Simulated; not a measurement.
# NbZn2: what a guessed cell relaxes into, part 2 of 2

The task: take a trial cell of NbZn2 to zero force and stress.

DFT PBE, scalar-relativistic, plane waves, PAW. Earlier steps stand in the parts before.

### 4 Final relaxation

The end of the coarse run is made exact in the group found at a tolerance of 0.06 Å and reduced to its primitive cell.

Contents of input.yaml:

```yaml
crystal:
  lattice:
    - [0.0, 3.0624636098, 3.0624636098]
    - [3.0624636098, 0.0, 3.0624636098]
    - [3.0624636098, 3.0624636098, 0.0]
  atoms:
    - { symbol: Nb, position: [0.0, 0.0, 0.0] }
    - { symbol: Zn, position: [0.25, 0.25, 0.25] }
    - { symbol: Zn, position: [0.75, 0.75, 0.75] }
basis:
  ecutwfc: 420
kpoints:
  mp_grid: { grid: [14, 14, 14] }
hamiltonian:
  xc: pbe
scf:
  occupations: { method: gaussian, width: 0.1 }
output:
  forces: true
  stress: true
  eigenvalues: true
relax:
  adjacent_minimum: "off"
  f_tol: 0.01
  max_steps: 80
  cell: { stress_tol: 0.05 }
```

On the command line:

```
$ dft run input.yaml --threads 1 --pin off --max-ram 2048MiB --backend cpu --events-out ev --progress --plain --runs-dir out
```

What it wrote:

```text
Warning: RAYON_NUM_THREADS=1 ignored (pool sized by the plan → 1); use --threads N
Engine: dft, aarch64-unknown-linux-gnu
Pseudopotentials: kind: paw
Pseudopotential: Nb, paw, valence charge 13, recommended cutoff 420 eV (normal), Nb.paw
Pseudopotential: Zn, paw, valence charge 12, recommended cutoff 420 eV (normal), Zn.paw
Functional definition: PBE
  parameter kappa = 0.804
  parameter beta = 0.06672455060314922
  exchange = pbe_x(kappa = kappa, mu = beta*pi^2/3)
  correlation = pbe_c(beta = beta)
Crystal: 3 atoms, lattice volume = 57.444 Å³
Basis set: ecut = 420 eV, 1139 PW (Γ), exchange–correlation on 60×60×60 points (8 copies of the dense FFT grid, shifted against one another)
Bands: 23, of which v1, the nominal top of the filled ones, is band 19 counted from 1 (18 counted from 0)
Symmetry: 48 space group operations
Space group: Fm-3m (ITA 225), of the structure as read, at distance tolerance 3.9e-5 Å
k-points: 104 of 2744
Non-local potential: Nb, projectors of the file, l = 0: 3, l = 1: 2, l = 2: 2, l = 3: 1
Non-local potential: Zn, projectors of the file, l = 0: 2, l = 1: 2, l = 2: 3, l = 3: 1
PAW form: soft (Blöchl's): semilocal exchange-correlation on the pseudo side does not see the compensation charge
PAW one-centre angular grid: Nb, 590 points (default); XC on 64 Gauss nodes
PAW one-centre angular grid: Zn, 590 points (default); XC on 64 Gauss nodes
Initial density: superposition of atomic densities (neutral atoms: chi_scale 0, normalization atom), corrected by the library's trained network
Initial wavefunctions: pseudopotential atomic-orbital guess
Functional: x = pbe(κ = 0.804, μ = 0.2195149727645171), c = pbe(β = 0.06672455060314922)
SCF iter   1: F=—  HF=-11188.388950 eV  |F-HF|=—  |Δ(HF+E_count)|=         —  Δρ=2.17e-3  dr2=1.60e-3  ethr=1.77e-3  ⟨swp⟩=5.6  Hψ=11365  notcnv=0
preconditioner: auto → LDOS  [metal: Δε(μ)=0.009 eV  Ē_g=7.629 eV  σ=0.100 eV  W_gap=0.05  n_scr=14 (ndim 8)  ℏωp=26.4 eV  f_vac=0.014  D(μ)=2.53/eV (n_scr^D=14)  β→1.0]
SCF iter   2: F=—  HF=-11188.389325 eV  |F-HF|=—  |Δ(HF+E_count)|=   3.75e-4  Δρ=1.87e-3  dr2=1.14e-3  ethr=4.33e-6  ⟨swp⟩=2.0  Hψ=4771  notcnv=0
SCF iter   3: F=—  HF=-11188.389085 eV  |F-HF|=—  |Δ(HF+E_count)|=   2.40e-4  Δρ=1.26e-3  dr2=5.01e-4  ethr=3.07e-6  ⟨swp⟩=2.0  Hψ=3852  notcnv=0
SCF iter   4: F=—  HF=-11188.388868 eV  |F-HF|=—  |Δ(HF+E_count)|=   2.17e-4  Δρ=4.48e-4  dr2=6.42e-5  ethr=1.35e-6  ⟨swp⟩=2.0  Hψ=3428  notcnv=0
SCF iter   5: F=—  HF=-11188.388838 eV  |F-HF|=—  |Δ(HF+E_count)|=   3.01e-5  Δρ=9.09e-5  dr2=2.44e-6  ethr=1.74e-7  ⟨swp⟩=2.0  Hψ=3441  notcnv=0
SCF iter   6: F=-11188.388837 eV  HF=-11188.388837 eV  |F-HF|=4.87e-8  |Δ(HF+E_count)|=   9.68e-7  Δρ=1.23e-5  dr2=3.71e-8  ethr=2.70e-10  ⟨swp⟩=4.5  Hψ=11691  notcnv=0
SCF 1 converged in 6 iterations: F = -11188.388837 eV  dr2 = 3.71e-8
relax step   1: F+E_penalty+E_count = -11188.38883693 eV  Δ(F+E_penalty+E_count) = +0.000e0 eV  max|allowed force component| = 1.542e-17 eV/Å  Δτ_max = 0.0000 Å  P = +0.196 GPa  Ω = 57.444 Å³  (6 SCF iters, dr2 threshold 1.00e-7 eV, accepted)
Crystal: 3 atoms, lattice volume = 57.611 Å³
Initial density: handed on by an earlier stage of this run
Initial wavefunctions: those handed on with the density
iter 1 solved again at ethr=1.18e-7 eV; its pass at ethr=3.10e-3 eV (dr2=4.36e-5 eV) is discarded
SCF iter   1: F=—  HF=-11188.388861 eV  |F-HF|=—  |Δ(HF+E_count)|=         —  Δρ=2.99e-4  dr2=3.28e-5  ethr=1.18e-7  ⟨swp⟩=2.0  Hψ=11857  notcnv=0
preconditioner: auto → LDOS  [metal: Δε(μ)=0.013 eV  Ē_g=7.622 eV  σ=0.100 eV  W_gap=0.07  n_scr=14 (ndim 8)  ℏωp=26.3 eV  f_vac=0.014  D(μ)=2.56/eV (n_scr^D=14)  β→1.0]
SCF iter   2: F=—  HF=-11188.388875 eV  |F-HF|=—  |Δ(HF+E_count)|=   1.36e-5  Δρ=4.28e-4  dr2=5.77e-5  ethr=8.87e-8  ⟨swp⟩=2.0  Hψ=3897  notcnv=0
SCF iter   3: F=—  HF=-11188.388852 eV  |F-HF|=—  |Δ(HF+E_count)|=   2.30e-5  Δρ=8.34e-5  dr2=2.24e-6  ethr=8.87e-8  ⟨swp⟩=2.0  Hψ=3846  notcnv=0
SCF iter   4: F=-11188.388850 eV  HF=-11188.388850 eV  |F-HF|=3.84e-8  |Δ(HF+E_count)|=   1.48e-6  Δρ=6.70e-6  dr2=1.61e-8  ethr=2.59e-10  ⟨swp⟩=3.7  Hψ=9943  notcnv=0
SCF 2 converged in 4 iterations: F = -11188.388850 eV  dr2 = 1.61e-8
relax step   2: F+E_penalty+E_count = -11188.38885044 eV  Δ(F+E_penalty+E_count) = -1.351e-5 eV  max|allowed force component| = 1.241e-16 eV/Å  Δτ_max = 0.0000 Å  P = -0.053 GPa  Ω = 57.611 Å³  energy of the carried Pulay correction = -6.064e-5 eV  (4 SCF iters, dr2 threshold 9.59e-8 eV, accepted)
Crystal: 3 atoms, lattice volume = 57.575 Å³
iter 1 solved again at ethr=4.72e-9 eV; its pass at ethr=3.10e-3 eV (dr2=1.75e-6 eV) is discarded
SCF iter   1: F=—  HF=-11188.388871 eV  |F-HF|=—  |Δ(HF+E_count)|=         —  Δρ=6.11e-5  dr2=1.34e-6  ethr=4.72e-9  ⟨swp⟩=2.0  Hψ=11894  notcnv=0
preconditioner: auto → LDOS  [metal: Δε(μ)=0.013 eV  Ē_g=7.619 eV  σ=0.100 eV  W_gap=0.07  n_scr=14 (ndim 8)  ℏωp=26.4 eV  f_vac=0.014  D(μ)=2.56/eV (n_scr^D=14)  β→1.0]
SCF iter   2: F=—  HF=-11188.388870 eV  |F-HF|=—  |Δ(HF+E_count)|=   1.23e-6  Δρ=7.38e-5  dr2=1.71e-6  ethr=3.62e-9  ⟨swp⟩=2.0  Hψ=3896  notcnv=0
SCF iter   3: F=—  HF=-11188.388870 eV  |F-HF|=—  |Δ(HF+E_count)|=   5.95e-7  Δρ=2.44e-5  dr2=1.91e-7  ethr=3.62e-9  ⟨swp⟩=2.0  Hψ=3797  notcnv=0
SCF iter   4: F=—  HF=-11188.388869 eV  |F-HF|=—  |Δ(HF+E_count)|=   1.11e-7  Δρ=4.30e-6  dr2=6.14e-9  ethr=1.92e-11  ⟨swp⟩=3.9  Hψ=9938  notcnv=0
SCF iter   5: F=-11188.388869 eV  HF=-11188.388869 eV  |F-HF|=7.28e-11  |Δ(HF+E_count)|=   3.98e-9  Δρ=3.15e-7  dr2=2.99e-11  ethr=1.66e-11  ⟨swp⟩=4.3  Hψ=8028  notcnv=0
SCF 3 converged in 5 iterations: F = -11188.388869 eV  dr2 = 2.99e-11
relax step   3: F+E_penalty+E_count = -11188.38886945 eV  Δ(F+E_penalty+E_count) = -1.901e-5 eV  max|allowed force component| = 1.264e-16 eV/Å  Δτ_max = 0.0000 Å  P = -0.000 GPa  Ω = 57.575 Å³  energy of the carried Pulay correction = -4.767e-5 eV  (5 SCF iters, dr2 threshold 7.09e-9 eV, accepted)
Initial wavefunctions: pseudopotential atomic-orbital guess (no wavefunctions were taken with the density)
iter 1 solved again at ethr=8.75e-8 eV; its pass at ethr=3.10e-3 eV (dr2=3.24e-5 eV) is discarded
SCF iter   1: F=—  HF=-11188.388911 eV  |F-HF|=—  |Δ(HF+E_count)|=         —  Δρ=3.19e-6  dr2=1.57e-9  ethr=8.75e-8  ⟨swp⟩=2.7  Hψ=16933  notcnv=0
eigensolver tolerance schedule: the retry pair's looser diagonalisation over-reported the residual by 20663.24 of it (diagonalisation noise at 1.40 of the residual, at the tolerance the schedule requests for it); recorded, not acted on — ethr = c·dr2/N_el stays at c = 1.0e-1
preconditioner: auto → LDOS  [metal: Δε(μ)=0.013 eV  Ē_g=7.620 eV  σ=0.100 eV  W_gap=0.07  n_scr=14 (ndim 8)  ℏωp=26.4 eV  f_vac=0.014  D(μ)=2.55/eV (n_scr^D=14)  β→1.0]
SCF iter   2: F=—  HF=-11188.388909 eV  |F-HF|=—  |Δ(HF+E_count)|=   2.47e-6  Δρ=4.95e-6  dr2=1.00e-8  ethr=4.24e-12  ⟨swp⟩=3.5  Hψ=6246  notcnv=0
SCF iter   3: F=—  HF=-11188.388909 eV  |F-HF|=—  |Δ(HF+E_count)|=   1.63e-9  Δρ=4.75e-6  dr2=6.73e-9  ethr=4.24e-12  ⟨swp⟩=3.2  Hψ=4580  notcnv=0
SCF iter   4: F=—  HF=-11188.388909 eV  |F-HF|=—  |Δ(HF+E_count)|=   2.77e-9  Δρ=1.66e-6  dr2=8.19e-10  ethr=4.24e-12  ⟨swp⟩=2.0  Hψ=3676  notcnv=0
SCF iter   5: F=—  HF=-11188.388909 eV  |F-HF|=—  |Δ(HF+E_count)|=  3.29e-10  Δρ=4.27e-7  dr2=5.44e-11  ethr=2.21e-12  ⟨swp⟩=2.0  Hψ=3444  notcnv=0
SCF iter   6: F=-11188.388909 eV  HF=-11188.388909 eV  |F-HF|=0.00e0  |Δ(HF+E_count)|=  2.18e-11  Δρ=5.42e-8  dr2=8.29e-13  ethr=1.00e-12  ⟨swp⟩=6.0  Hψ=11105  notcnv=0
SCF 4 converged in 6 iterations: F = -11188.388909 eV  dr2 = 8.29e-13
relax step   4: F+E_penalty+E_count = -11188.38890902 eV  Δ(F+E_penalty+E_count) = -3.957e-5 eV  max|allowed force component| = 1.357e-16 eV/Å  Δτ_max = 0.0000 Å  P = -0.000 GPa  Ω = 57.575 Å³  stress off target by 1.23e-4 GPa  SCF on the basis re-selected at this cell (its energy is not comparable with the rows above)  (6 SCF iters)
basis re-selected at this cell: Δ(F+E_penalty+E_count) = -3.957e-5 eV, ΔP = +0.000 GPa vs the last step (what re-selecting the basis moved, of the pressure what is left beyond the Pulay correction that the steps carried, after the strain that the cell walked since its last selection, with what the two solves' SCF thresholds leave and, on support functions, any second-order correction that the steps lacked; it is no measure of the basis error at this ecutwfc). This SCF's stress stands 1.23e-4 GPa from its target on what of the cell is left free (relax.cell.stress_tol is 5.00e-2 GPa) and its largest allowed force component is 1.36e-16 eV/Å (relax.f_tol is 1.00e-2 eV/Å): within both
SCF converged after 6 iterations
Free energy (F): -11188.388909 eV
Harris-Foulkes:  -11188.388909 eV  (|F-HF|=0.00e0)
Internal energy: -11188.376134 eV  (E = F + TS)
E sigma→0 (E₀):  -11188.382522 eV
Entropy (-TS):   -0.012775 eV (-4.258 meV/atom)
Fermi energy:    10.571382 eV
--- Per-component energies (eV) ---
  E_band       = -69.821373
  E_kinetic    = 653.982523
  E_local      = -4325.925248  (includes V_loc(G=0)·N_el)
  E_nonlocal   = 1337.007406
  E_hartree    = 1731.411074
  E_xc         = -449.901424
  E_vxc        = -316.567634  (∫ρ·V_xc dr)
  E_paw        = -6717.412583  (= ΣΔE_a)
  E_vpaw       = -881.139974  (= ΣTr[D̂ρ^β])
  E_aug_tail   = -0.000659  (compensation charges beyond the density's cutoff)
  E_ewald      = -3417.537222
  E_smearing   = -0.012775  (= −TS)
  E_closure    = -0.000000  (closes the sum)
  Σ components = -11188.388909   (vs F -11188.388909, Δ=0.00e0)
--- Forces (eV/Å), atoms counted from 1 ---
  atom   1  Nb    -0.00000000     0.00000000    -0.00000000
  atom   2  Zn     0.00000000     0.00000000     0.00000000
  atom   3  Zn    -0.00000000    -0.00000000    -0.00000000
  max |Σ_I F_I| component: 9.25e-18 eV/Å
--- Stress (GPa, compression-positive) ---
       -0.000123      -0.000000      -0.000000
       -0.000000      -0.000123      -0.000000
       -0.000000      -0.000000      -0.000123
  P = ⅓ Tr σ = -0.0001 GPa (-0.001 kbar)
--- Band table (eV; the first three rows and the last of 104) ---
  k-point 0: bands = ["-44.5763", "-20.6689", "-20.6689", "-20.6689", "2.7934", "3.2202", "3.2202", "3.4653", "3.4653", "3.4653", "3.7225", "3.7225", "3.7225", "3.9902", "3.9902", "8.8065", "8.8065", "8.8065", "11.2179", "11.2179", "13.4046", "17.9869", "17.9869"]
  k-point 1: bands = ["-44.5762", "-20.6702", "-20.6691", "-20.6691", "2.8601", "3.2295", "3.2295", "3.4598", "3.4676", "3.4676", "3.7193", "3.7193", "3.7290", "3.9789", "3.9789", "8.6678", "8.8496", "8.8496", "11.1842", "11.1842", "13.5965", "17.3790", "17.9391"]
  k-point 2: bands = ["-44.5760", "-20.6738", "-20.6696", "-20.6696", "3.0516", "3.2568", "3.2568", "3.4498", "3.4743", "3.4743", "3.7100", "3.7100", "3.7472", "3.9465", "3.9465", "8.3190", "8.9693", "8.9693", "11.1028", "11.1028", "14.0543", "16.0143", "17.4190"]
  k-point 103: bands = ["-44.5746", "-20.6886", "-20.6846", "-20.6778", "3.3370", "3.3523", "3.3921", "3.4812", "3.5871", "3.5904", "3.6225", "3.6934", "3.7348", "3.7990", "6.9451", "7.0228", "8.1206", "8.8705", "11.1683", "11.3154", "11.3352", "11.6348", "13.2561"]
--- Relaxed structure (3 steps of the walk, 3 accepted, 1 SCFs on fresh bases) ---
  F+E_penalty+E_count = -11188.38890902 eV   max|allowed force component| = 1.357e-16 eV/Å   (the final SCF, on the basis selected at the relaxed cell)
  cell:  # Å, volume = 57.5752 Å³
    - [-4.299220152755653e-35, 3.0647979962910203, 3.0647979962910203]
    - [3.0647979962910203, 2.4999169036393984e-34, 3.0647979962910203]
    - [3.0647979962910203, 3.0647979962910203, 1.5923037602798719e-34]
  atoms:
    - { symbol: Nb, position: [-8.02480345645519e-36, 3.2590528323154757e-35, -3.33002048193039e-36] }
    - { symbol: Zn, position: [0.24999999999999997, 0.24999999999999997, 0.24999999999999997] }
    - { symbol: Zn, position: [0.7499999999999998, 0.7499999999999998, 0.7499999999999998] }
```

Run time: 29 s. Hardware: 1 thread of Arm Neoverse V1, shared host; peak memory 0.41 GiB.

The steps of the relaxation:

| step | energy from step 1 (eV/cell) | largest force component (eV/Å) | pressure (GPa) | volume (Å³) |
| --- | --- | --- | --- | --- |
| 1 | 0.0000 | 0.0000 | 0.20 | 57.44 |
| 2 | 0.0000 | 0.0000 | -0.05 | 57.61 |
| 3 | 0.0000 | 0.0000 | 0.00 | 57.58 |
| 4 | -0.0001 | 0.0000 | 0.00 | 57.58 |

Step 1 is the start. Step 4 repeats the geometry before it on a plane-wave basis chosen anew for that cell, so its energy need not be comparable with the rows above.

Lengths and angles in the start's conventional setting:

|  | before | after | change |
| --- | --- | --- | --- |
| a (Å) | 6.125 | 6.130 | +0.1 % |
| b (Å) | 6.125 | 6.130 | +0.1 % |
| c (Å) | 6.125 | 6.130 | +0.1 % |
| volume (Å³/atom) | 19.15 | 19.19 | +0.2 % |
| shortest distance (Å) | 2.652 | 2.654 | +0.1 % |
| space group (0.01 Å) | Fm-3m | Fm-3m | same |

Forces and stress were held to the start's 48 operations: a distortion of lower symmetry was not tested.

### 5 Summary of results

The summary covers parts 1 to 2. Changes of volume or cell count from the first structure of part 1.

```
                              quantity                                                                      value
symmetry at the end (tolerance 0.05 Å)                                                space group Fm-3m (No. 225)
                     conventional cell  a = 6.130 Å, b = 6.130 Å, c = 6.130 Å, α = 90.00°, β = 90.00°, γ = 90.00°
                                volume                                                              19.19 Å³/atom
              energy over the elements                                                              +0.65 eV/atom
                       gap on the mesh                                                               none (metal)
```

What this shows: The space group Fm-3m (No. 225) is kept, and the volume per atom grows by 23.4 % from the first guess. The formation energy is positive, so the separate elements lie lower. No finished test with a distortion of lower symmetry is shown, so the end may be a saddle point.
